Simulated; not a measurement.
# C₂H₈BN: two torsions

Aim: map the energy of C₂H₈BN, SMILES BCCN over two coordinates, and find its wells, ridges and stiffness.

Program: an electronic-structure code. Level of theory: RKS BHLYP-D4/def2-TZVP. These are calculated values, not measurements.

## Step 1: The system as given

SMILES `BCCN`, 12 atoms, charge 0, spin multiplicity 1.

Atoms are counted from 1 here; the program's logs count them from 0.

Bond lengths: B1–C2 1.556 Å, B1–H5 1.219 Å, B1–H6 1.221 Å, C2–C3 1.541 Å, C2–H7 1.114 Å, C2–H8 1.129 Å, C3–N4 1.459 Å, C3–H9 1.112 Å, C3–H10 1.112 Å, N4–H11 1.029 Å, N4–H12 1.029 Å. Angles: C2–B1–H5 120.7°, C2–B1–H6 120.9°, H5–B1–H6 118.3°, B1–C2–C3 119.5°, B1–C2–H7 113.1°, B1–C2–H8 98.0°, C3–C2–H7 111.9°, C3–C2–H8 109.1°, H7–C2–H8 102.9°, C2–C3–N4 117.2°, C2–C3–H9 108.9°, C2–C3–H10 108.7°, N4–C3–H9 108.5°, N4–C3–H10 107.8°, H9–C3–H10 105.1°, C3–N4–H11 109.7°, C3–N4–H12 109.7°, H11–N4–H12 105.2°.

Coordinates:

```xyz
12
charge 0, multiplicity 1
B    -0.8977    1.6986   -0.1957
C    -0.5414    0.1859   -0.2710
C     0.8432   -0.2920    0.2083
N     1.0540   -1.7327    0.3082
H    -1.8434    2.1470   -0.8208
H    -0.2914    2.4489    0.5527
H    -0.8296   -0.2825   -1.2394
H    -1.3313   -0.1971    0.4393
H     1.0588    0.1665    1.1984
H     1.6184    0.1176   -0.4758
H     0.8868   -2.1722   -0.6071
H     0.3505   -2.1433    0.9371
```

This geometry comes from a loose relaxation at PBE in a small basis, which is not shown.

## Step 2: Relaxing the molecule

Contents of input.yaml:

```yaml
crystal:
  periodic: [false, false, false]
  atoms:
    - { symbol: B, position_ang: [-0.89774, 1.698645, -0.195743] }
    - { symbol: C, position_ang: [-0.5414, 0.185916, -0.271024] }
    - { symbol: C, position_ang: [0.843206, -0.291982, 0.208284] }
    - { symbol: "N", position_ang: [1.054011, -1.732683, 0.308221] }
    - { symbol: H, position_ang: [-1.843381, 2.146976, -0.820844] }
    - { symbol: H, position_ang: [-0.291351, 2.44892, 0.552677] }
    - { symbol: H, position_ang: [-0.829614, -0.282497, -1.239442] }
    - { symbol: H, position_ang: [-1.331337, -0.197142, 0.4393] }
    - { symbol: H, position_ang: [1.058833, 0.166482, 1.198388] }
    - { symbol: H, position_ang: [1.618352, 0.117628, -0.475803] }
    - { symbol: H, position_ang: [0.886844, -2.17216, -0.607084] }
    - { symbol: H, position_ang: [0.350478, -2.143304, 0.93707] }
basis:
  gaussian: { orbitals: def2-TZVP }
hamiltonian:
  xc: { name: BHLYP }
  dispersion: d4
output:
  forces: true
relax:
  f_tol: 0.003
  max_steps: 120
```

Started as:

```console
> dft run input.yaml --threads 1 --pin off --max-ram 2560MiB --backend cpu --events-out ev --progress --plain --runs-dir out
```

The program printed (excerpt; [...] marks lines left out):

```text
Warning: RAYON_NUM_THREADS=1 ignored (pool sized by the plan → 1); use --threads N
[...]
Functional definition: BHLYP
[...]
1172 factors; their error is unknown
[...]
mean field -4368.89803457 eV, -160.5540414250 hartree, gradient 1.8e-5 eV, S^2 0.000000; 0 other end points of the search recorded, 0 dependent functions left out
[...]
reference -4368.89821654 eV, -160.5540481121 hartree; 16, 16 occupied and 156, 156 virtual orbitals, 1172 factors
relax step   1: F+E_penalty+E_count = -4369.08661382 eV  Δ(F+E_penalty+E_count) = +0.000e0 eV  max|allowed force component| = 1.059e0 eV/Å  Δτ_max = 0.0000 Å  (28 SCF iters, accepted)
[...]
relax step   4: F+E_penalty+E_count = -4369.19894309 eV  Δ(F+E_penalty+E_count) = -4.866e-3 eV  max|allowed force component| = 5.599e-2 eV/Å  Δτ_max = 0.0245 Å  (32 SCF iters, accepted)
[...]
relax step   7: F+E_penalty+E_count = -4369.20130310 eV  Δ(F+E_penalty+E_count) = -1.420e-3 eV  max|allowed force component| = 2.658e-2 eV/Å  Δτ_max = 0.1058 Å  (32 SCF iters, accepted)
[...]
relax step  10: F+E_penalty+E_count = -4369.20166920 eV  Δ(F+E_penalty+E_count) = -4.693e-5 eV  max|allowed force component| = 1.431e-2 eV/Å  Δτ_max = 0.0035 Å  (32 SCF iters, accepted)
[...]
relax step  13: F+E_penalty+E_count = -4369.20171364 eV  Δ(F+E_penalty+E_count) = -6.587e-6 eV  max|allowed force component| = 7.041e-3 eV/Å  Δτ_max = 0.0176 Å  (31 SCF iters, accepted)
[...]
1172 factors; their error is unknown
[...]
mean field -4369.01162680 eV, -160.5582158626 hartree, gradient 2.6e-5 eV, S^2 0.000000; 1 other end points of the search recorded, 0 dependent functions left out
[...]
reference -4369.01180704 eV, -160.5582224862 hartree; 16, 16 occupied and 156, 156 virtual orbitals, 1172 factors
Total energy: -4369.20189652 eV, -160.5652081457 hartree
Atom 0 at    -0.874362     1.694298    -0.208746 Å, force     0.000681    -0.001682     0.000540 eV/Å
Atom 1 at    -0.573972     0.172341    -0.227209 Å, force     0.000189     0.001566     0.000592 eV/Å
Atom 2 at     0.802032    -0.278739     0.244875 Å, force    -0.000199     0.001985    -0.000195 eV/Å
Atom 3 at     1.032989    -1.709163     0.285559 Å, force    -0.000108    -0.001686     0.000320 eV/Å
Atom 4 at    -1.870229     2.109820    -0.704458 Å, force    -0.000194     0.000167    -0.000190 eV/Å
Atom 5 at    -0.145146     2.468226     0.323106 Å, force    -0.000132     0.000031    -0.000223 eV/Å
Atom 6 at    -0.798994    -0.240002    -1.211816 Å, force    -0.000151    -0.000099    -0.000408 eV/Å
Atom 7 at    -1.347266    -0.266236     0.416106 Å, force    -0.000122    -0.000337    -0.000176 eV/Å
Atom 8 at     0.987837     0.117459     1.238455 Å, force     0.000035    -0.000135    -0.000256 eV/Å
Atom 9 at     1.563240     0.158713    -0.394151 Å, force    -0.000187    -0.000251     0.000163 eV/Å
Atom 10 at     0.922561    -2.118740    -0.624703 Å, force    -0.000059     0.000079     0.000154 eV/Å
Atom 11 at     0.378210    -2.163177     0.896982 Å, force     0.000248     0.000363    -0.000321 eV/Å
Dipole moment:    -0.255277    -0.078279    -0.095904 e Å
```

Run time: 3.1 min. Hardware: 1 thread of Arm Neoverse N1, shared host; peak memory 0.38 GiB.

Relaxation path:

```tsv
step	energy from step 1 (eV)	largest force component (eV/Å)
1	0.0000	1.0589
2	-0.0999	0.3651
3	-0.1075	0.2568
4	-0.1123	0.0560
5	-0.1125	0.1420
6	-0.1133	0.0746
7	-0.1147	0.0266
8	-0.1149	0.0289
9	-0.1150	0.0334
10	-0.1151	0.0143
11	-0.1151	0.0034
12	-0.1151	0.0031
13	-0.1151	0.0070
14	-0.1151	0.0036
15	-0.1151	0.0020
```

Bond lengths before and after, largest changes first:

```tsv
bond	before (Å)	after (Å)	change (Å)
B1–H6	1.221	1.189	-0.032
C2–H8	1.129	1.097	-0.032
B1–H5	1.219	1.187	-0.032
C3–H9	1.112	1.086	-0.027
C3–H10	1.112	1.086	-0.026
N4–H11	1.029	1.004	-0.025
N4–H12	1.029	1.004	-0.025
C2–H7	1.114	1.091	-0.023
```

## Step 3: The grid

First coordinate, dihedral B1–C2–C3–N4: 9 values from −180 to 140 °, periodic. Second coordinate, dihedral H5–B1–C2–C3: 9 values from −180 to 140 °, periodic.

Nothing else is relaxed (all other coordinates rigid). Energies count from the relaxed molecule at the same level.

Of the runs on the grid, 3 are shown in the steps below; the others differ only in the two coordinates.

## Step 4: The run at dihedral B1–C2–C3–N4 = 20°, dihedral H5–B1–C2–C3 = −60°

Contents of input.yaml:

```yaml
crystal:
  periodic: [false, false, false]
  atoms:
    - { symbol: B, position_ang: [-0.874362, 1.694298, -0.208746] }
    - { symbol: C, position_ang: [-0.573972, 0.172341, -0.227209] }
    - { symbol: C, position_ang: [-1.575664, -0.750568, 0.454388] }
    - { symbol: "N", position_ang: [-2.907132, -0.216484, 0.661885] }
    - { symbol: H, position_ang: [-1.870229, 2.10982, -0.704458] }
    - { symbol: H, position_ang: [-0.145146, 2.468226, 0.323106] }
    - { symbol: H, position_ang: [0.435575, -0.012763, 0.14247] }
    - { symbol: H, position_ang: [-0.50574, -0.079409, -1.293114] }
    - { symbol: H, position_ang: [-1.183827, -1.054091, 1.420326] }
    - { symbol: H, position_ang: [-1.674849, -1.66427, -0.123944] }
    - { symbol: H, position_ang: [-3.335724, 0.034057, -0.211076] }
    - { symbol: H, position_ang: [-2.879173, 0.612734, 1.227851] }
basis:
  gaussian: { orbitals: def2-TZVP }
hamiltonian:
  xc: { name: BHLYP }
  dispersion: d4
output:
  forces: true
```

Started as:

```console
> dft run input.yaml --threads 1 --pin off --max-ram 2560MiB --backend cpu --events-out ev --progress --plain --runs-dir out
```

The program printed (excerpt; [...] marks lines left out):

```text
Warning: RAYON_NUM_THREADS=1 ignored (pool sized by the plan → 1); use --threads N
[...]
[... 1 set-up line as earlier in the session ...]
[...]
1172 factors; their error is unknown
[...]
mean field -4368.75415867 eV, -160.5487540833 hartree, gradient 3.4e-5 eV, S^2 0.000000; 0 other end points of the search recorded, 0 dependent functions left out
[...]
reference -4368.75433585 eV, -160.5487605943 hartree; 16, 16 occupied and 156, 156 virtual orbitals, 1172 factors
Total energy: -4368.95736391 eV, -160.5562217380 hartree
Atom 0 at    -0.874362     1.694298    -0.208746 Å, force    -0.190010     0.121456     0.272742 eV/Å
Atom 1 at    -0.573972     0.172341    -0.227209 Å, force     1.052214     0.139452    -0.423263 eV/Å
Atom 2 at    -1.575664    -0.750568     0.454388 Å, force    -0.267172    -0.269774     0.085909 eV/Å
Atom 3 at    -2.907132    -0.216484     0.661885 Å, force    -0.106797    -0.114023    -0.010849 eV/Å
Atom 4 at    -1.870229     2.109820    -0.704458 Å, force     0.040371     0.076493    -0.035537 eV/Å
Atom 5 at    -0.145146     2.468226     0.323106 Å, force     0.026805     0.048188    -0.160678 eV/Å
Atom 6 at     0.435575    -0.012763     0.142470 Å, force    -0.207272    -0.125600     0.093662 eV/Å
Atom 7 at    -0.505740    -0.079409    -1.293114 Å, force    -0.185028     0.049336     0.013069 eV/Å
Atom 8 at    -1.183827    -1.054091     1.420326 Å, force    -0.053144     0.092544    -0.016974 eV/Å
Atom 9 at    -1.674849    -1.664270    -0.123944 Å, force    -0.022969     0.012977     0.107614 eV/Å
Atom 10 at    -3.335724     0.034057    -0.211076 Å, force    -0.006035     0.005576     0.050051 eV/Å
Atom 11 at    -2.879173     0.612734     1.227851 Å, force    -0.080963    -0.036625     0.024252 eV/Å
Dipole moment:     0.162483     0.067086    -0.147713 e Å
```

It took 11 s on 1 thread of Arm Neoverse N1, shared host; peak memory 0.34 GiB.

That is 245 meV from the zero.

## Step 5: The run at dihedral B1–C2–C3–N4 = −60°, dihedral H5–B1–C2–C3 = −180°

Contents of input.yaml:

```yaml
crystal:
  periodic: [false, false, false]
  atoms:
    - { symbol: B, position_ang: [-0.874362, 1.694298, -0.208746] }
    - { symbol: C, position_ang: [-0.573972, 0.172341, -0.227209] }
    - { symbol: C, position_ang: [0.71972, -0.297173, 0.425204] }
    - { symbol: "N", position_ang: [1.950106, 0.235655, -0.12557] }
    - { symbol: H, position_ang: [-1.870229, 2.10982, -0.704458] }
    - { symbol: H, position_ang: [-0.145146, 2.468226, 0.323106] }
    - { symbol: H, position_ang: [-0.654536, -0.211083, -1.245348] }
    - { symbol: H, position_ang: [-1.431811, -0.281334, 0.285118] }
    - { symbol: H, position_ang: [0.773695, -1.380371, 0.375543] }
    - { symbol: H, position_ang: [0.699686, -0.051074, 1.482649] }
    - { symbol: H, position_ang: [1.972306, 1.237326, -0.057116] }
    - { symbol: H, position_ang: [2.040902, 0.002314, -1.098201] }
basis:
  gaussian: { orbitals: def2-TZVP }
hamiltonian:
  xc: { name: BHLYP }
  dispersion: d4
output:
  forces: true
```

Started as:

```console
> dft run input.yaml --threads 1 --pin off --max-ram 2560MiB --backend cpu --events-out ev --progress --plain --runs-dir out
```

The program printed (excerpt; [...] marks lines left out):

```text
Warning: RAYON_NUM_THREADS=1 ignored (pool sized by the plan → 1); use --threads N
[...]
[... 1 set-up line as earlier in the session ...]
[...]
1172 factors; their error is unknown
[...]
mean field -4368.99878105 eV, -160.5577437897 hartree, gradient 3.4e-5 eV, S^2 0.000000; 0 other end points of the search recorded, 0 dependent functions left out
[...]
reference -4368.99895988 eV, -160.5577503617 hartree; 16, 16 occupied and 156, 156 virtual orbitals, 1172 factors
Total energy: -4369.19869901 eV, -160.5650906394 hartree
Atom 0 at    -0.874362     1.694298    -0.208746 Å, force     0.035199    -0.038256    -0.046277 eV/Å
Atom 1 at    -0.573972     0.172341    -0.227209 Å, force    -0.086238     0.090614     0.117726 eV/Å
Atom 2 at     0.719720    -0.297173     0.425204 Å, force     0.026651    -0.121743     0.072056 eV/Å
Atom 3 at     1.950106     0.235655    -0.125570 Å, force    -0.088237     0.025417    -0.088240 eV/Å
Atom 4 at    -1.870229     2.109820    -0.704458 Å, force     0.015490     0.012577    -0.013893 eV/Å
Atom 5 at    -0.145146     2.468226     0.323106 Å, force    -0.015135     0.038740     0.015918 eV/Å
Atom 6 at    -0.654536    -0.211083    -1.245348 Å, force    -0.007048     0.032505    -0.030634 eV/Å
Atom 7 at    -1.431811    -0.281334     0.285118 Å, force     0.022955    -0.044008    -0.057176 eV/Å
Atom 8 at     0.773695    -1.380371     0.375543 Å, force     0.068794    -0.002116     0.008260 eV/Å
Atom 9 at     0.699686    -0.051074     1.482649 Å, force    -0.000364     0.034670    -0.006566 eV/Å
Atom 10 at     1.972306     1.237326    -0.057116 Å, force     0.007534    -0.003019     0.032809 eV/Å
Atom 11 at     2.040902     0.002314    -1.098201 Å, force     0.020400    -0.025380    -0.003984 eV/Å
Dipole moment:    -0.208213    -0.011984    -0.152554 e Å
```

Run time: 12 s. Hardware: 1 thread of Arm Neoverse N1, shared host; peak memory 0.34 GiB.

On the map this point reads 3.2 meV.

## Step 6: The run at dihedral B1–C2–C3–N4 = 100°, dihedral H5–B1–C2–C3 = 100°

Contents of input.yaml:

```yaml
crystal:
  periodic: [false, false, false]
  atoms:
    - { symbol: B, position_ang: [-0.874362, 1.694298, -0.208746] }
    - { symbol: C, position_ang: [-0.573972, 0.172341, -0.227209] }
    - { symbol: C, position_ang: [0.399004, -0.339772, -1.281145] }
    - { symbol: "N", position_ang: [1.757874, -0.584317, -0.839805] }
    - { symbol: H, position_ang: [-1.870229, 2.10982, -0.704458] }
    - { symbol: H, position_ang: [-0.145146, 2.468226, 0.323106] }
    - { symbol: H, position_ang: [-1.507467, -0.39142, -0.256728] }
    - { symbol: H, position_ang: [-0.178999, -0.040001, 0.774337] }
    - { symbol: H, position_ang: [0.437992, 0.365287, -2.105807] }
    - { symbol: H, position_ang: [0.018977, -1.26564, -1.702456] }
    - { symbol: H, position_ang: [1.781567, -1.271191, -0.107571] }
    - { symbol: H, position_ang: [2.175057, 0.253275, -0.474976] }
basis:
  gaussian: { orbitals: def2-TZVP }
hamiltonian:
  xc: { name: BHLYP }
  dispersion: d4
output:
  forces: true
```

Started as:

```console
> dft run input.yaml --threads 1 --pin off --max-ram 2560MiB --backend cpu --events-out ev --progress --plain --runs-dir out
```

The program printed (excerpt; [...] marks lines left out):

```text
Warning: RAYON_NUM_THREADS=1 ignored (pool sized by the plan → 1); use --threads N
[...]
[... 1 set-up line as earlier in the session ...]
[...]
1172 factors; their error is unknown
[...]
mean field -4368.74560955 eV, -160.5484399088 hartree, gradient 2.9e-5 eV, S^2 0.000000; 0 other end points of the search recorded, 0 dependent functions left out
[...]
reference -4368.74578913 eV, -160.5484465084 hartree; 16, 16 occupied and 156, 156 virtual orbitals, 1172 factors
Total energy: -4368.94011050 eV, -160.5555876869 hartree
Atom 0 at    -0.874362     1.694298    -0.208746 Å, force    -0.149826     0.146074    -0.189659 eV/Å
Atom 1 at    -0.573972     0.172341    -0.227209 Å, force    -0.666922    -0.197797     1.424228 eV/Å
Atom 2 at     0.399004    -0.339772    -1.281145 Å, force     0.348351    -0.100877    -0.361059 eV/Å
Atom 3 at     1.757874    -0.584317    -0.839805 Å, force     0.005046     0.140197    -0.072374 eV/Å
Atom 4 at    -1.870229     2.109820    -0.704458 Å, force     0.010651     0.127895    -0.016082 eV/Å
Atom 5 at    -0.145146     2.468226     0.323106 Å, force     0.079475    -0.001657    -0.100585 eV/Å
Atom 6 at    -1.507467    -0.391420    -0.256728 Å, force     0.069324     0.118501    -0.299949 eV/Å
Atom 7 at    -0.178999    -0.040001     0.774337 Å, force     0.161563    -0.200010    -0.289601 eV/Å
Atom 8 at     0.437992     0.365287    -2.105807 Å, force     0.128590    -0.110993    -0.108137 eV/Å
Atom 9 at     0.018977    -1.265640    -1.702456 Å, force     0.037554     0.079302     0.043871 eV/Å
Atom 10 at     1.781567    -1.271191    -0.107571 Å, force    -0.044374     0.014557    -0.013975 eV/Å
Atom 11 at     2.175057     0.253275    -0.474976 Å, force     0.020567    -0.015193    -0.016678 eV/Å
Dipole moment:    -0.094398    -0.045573     0.217578 e Å
```

It took 12 s on 1 thread of Arm Neoverse N1, shared host; peak memory 0.34 GiB.

That is 262 meV from the zero.

## Step 7: All points together

81 points were computed. Energies in meV, from the relaxed molecule at the same level:

| dihedral H5–B1–C2–C3 (°) ↓, dihedral B1–C2–C3–N4 (°) → | −180 | −140 | −100 | −60 | −20 | 20 | 60 | 100 | 140 |
| --- | --- | --- | --- | --- | --- | --- | --- | --- | --- |
| 140 | 40 | 163 | 150 | 55 | 183 | 202 | 53 | 163 | 141 |
| 100 | 130 | 261 | 245 | 161 | 282 | 275 | 160 | 262 | 238 |
| 60 | 129 | 253 | 233 | 148 | 301 | 249 | 153 | 255 | 229 |
| 20 | 38 | 155 | 135 | 41 | 229 | 183 | 40 | 159 | 132 |
| −20 | 12 | 130 | 117 | 16 | 179 | 188 | 17 | 130 | 110 |
| −60 | 87 | 213 | 198 | 111 | 230 | 245 | 111 | 213 | 190 |
| −100 | 145 | 274 | 254 | 171 | 308 | 277 | 177 | 275 | 248 |
| −140 | 85 | 205 | 182 | 93 | 266 | 208 | 98 | 208 | 179 |
| −180 | 4 | 122 | 105 | 3 | 184 | 167 | 4 | 124 | 99 |

On the same grid, dipole moment (D):

| dihedral H5–B1–C2–C3 (°) ↓, dihedral B1–C2–C3–N4 (°) → | −180 | −140 | −100 | −60 | −20 | 20 | 60 | 100 | 140 |
| --- | --- | --- | --- | --- | --- | --- | --- | --- | --- |
| 140 | 1.29 | 1.28 | 1.22 | 1.15 | 1.10 | 1.11 | 1.16 | 1.25 | 1.30 |
| 100 | 1.22 | 1.20 | 1.12 | 1.06 | 0.98 | 1.00 | 1.08 | 1.16 | 1.22 |
| 60 | 1.28 | 1.27 | 1.19 | 1.12 | 1.07 | 1.04 | 1.13 | 1.21 | 1.27 |
| 20 | 1.38 | 1.38 | 1.31 | 1.24 | 1.19 | 1.19 | 1.25 | 1.34 | 1.38 |
| −20 | 1.38 | 1.37 | 1.31 | 1.24 | 1.20 | 1.20 | 1.25 | 1.34 | 1.39 |
| −60 | 1.30 | 1.28 | 1.21 | 1.14 | 1.07 | 1.10 | 1.16 | 1.24 | 1.30 |
| −100 | 1.28 | 1.27 | 1.19 | 1.12 | 1.05 | 1.04 | 1.12 | 1.20 | 1.26 |
| −140 | 1.35 | 1.35 | 1.28 | 1.21 | 1.16 | 1.14 | 1.20 | 1.29 | 1.33 |
| −180 | 1.37 | 1.37 | 1.31 | 1.24 | 1.20 | 1.19 | 1.24 | 1.33 | 1.37 |

## Step 8: Results

| quantity | value |
| --- | --- |
| lowest point | dihedral B1–C2–C3–N4 = −60°, dihedral H5–B1–C2–C3 = −180°, 3.2 meV |
| highest computed point | dihedral B1–C2–C3–N4 = −20°, dihedral H5–B1–C2–C3 = −100°, 305 meV above the lowest |
| dipole moment (D) | 0.98 at dihedral B1–C2–C3–N4 = −20°, dihedral H5–B1–C2–C3 = 100° to 1.39 at dihedral B1–C2–C3–N4 = 140°, dihedral H5–B1–C2–C3 = −20°; 1.24 at the lowest point |
| time for the whole task | 19 min on 1 thread, shared host |

In words: The lowest computed point is at dihedral B1–C2–C3–N4 = −60°, dihedral H5–B1–C2–C3 = −180°, 3.2 meV from the relaxed molecule at the same level. The highest computed point, dihedral B1–C2–C3–N4 = −20°, dihedral H5–B1–C2–C3 = −100°, lies 305 meV above the lowest. Between some neighbouring points the energy changes steeply; a change of electronic state there was not ruled out.
